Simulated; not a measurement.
# YRh: the cost of one run

Method: DFT PBE, scalar-relativistic, plane waves, PAW.

9 further runs of the same task are left out: 9 set aside as unsound or not needed.

## Step 1: Starting point

The structure is cubic, space group Pm-3m (No. 221). The conventional cell has a = 3.434 Å, b = 3.434 Å, c = 3.434 Å, α = 90.00°, β = 90.00°, γ = 90.00°. Around Y (site symmetry m-3m) lie 8 Rh at 2.97 Å. Around Rh (site symmetry m-3m) lie 8 Y at 2.97 Å.

Structure file:

```
CELL_PARAMETERS angstrom
3.43394 0.00000 0.00000
0.00000 3.43394 0.00000
0.00000 0.00000 3.43394
ATOMIC_POSITIONS crystal
Y 0.50000 0.50000 0.50000
Rh 0.00000 0.00000 0.00000
```

It is the result of an earlier relaxation at this level (volume 20.25 Å³/atom; gap on the mesh: none (metal)).

## Step 2: What is varied

The energy is mapped over a normal mode and a strain (zone-centre modes of the cell shown) (x along [1 0 0], y along [0 1 0], z along [0 0 1] of the conventional cell).

The axes are (1) amplitude of mode 5 (138 cm⁻¹), largest displacement in the unstrained cell: 11 values from −0.227 Å; (2) equal normal strain along x, y and z: 7 values from −2.50 %.

Nothing else is relaxed (the pattern is fixed in fractional coordinates). Energies count from the relaxed high-symmetry cell. Points are written as (first, second).

The modes come from a phonon run on the reference cell, made beforehand.

The patterns, per unit of each coordinate (Å):

```tsv
atom	x1	y1	z1
Y1	0.000	1.000	0.000
Rh2	0.000	-0.864	0.000
```

## Step 3: Grid point (−0.136 Å, −2.50 %)

input.yaml reads:

```yaml
crystal:
  lattice:
    - [3.3480885569, 0.0, 0.0]
    - [0.0, 3.3480885569, 0.0]
    - [0.0, 0.0, 3.3480885569]
  atoms:
    - { symbol: "Y", position: [0.5, 0.4603370706, 0.5] }
    - { symbol: Rh, position: [0.0, 0.0342670332, 0.0] }
basis:
  ecutwfc: 420
kpoints:
  mp_grid: { grid: [14, 14, 14] }
hamiltonian:
  xc: pbe
scf:
  occupations: { method: gaussian, width: 0.15 }
output:
  forces: true
  stress: true
  eigenvalues: true
```

The run is started by

```sh
> dft run input.yaml --threads 1 --pin off --max-ram 2048MiB --backend cpu --events-out ev --progress --plain --runs-dir out
```

What time and memory should one allow on 1 thread of Arm Neoverse V2, shared host?

About 12 s, with a peak of 0.47 GiB.
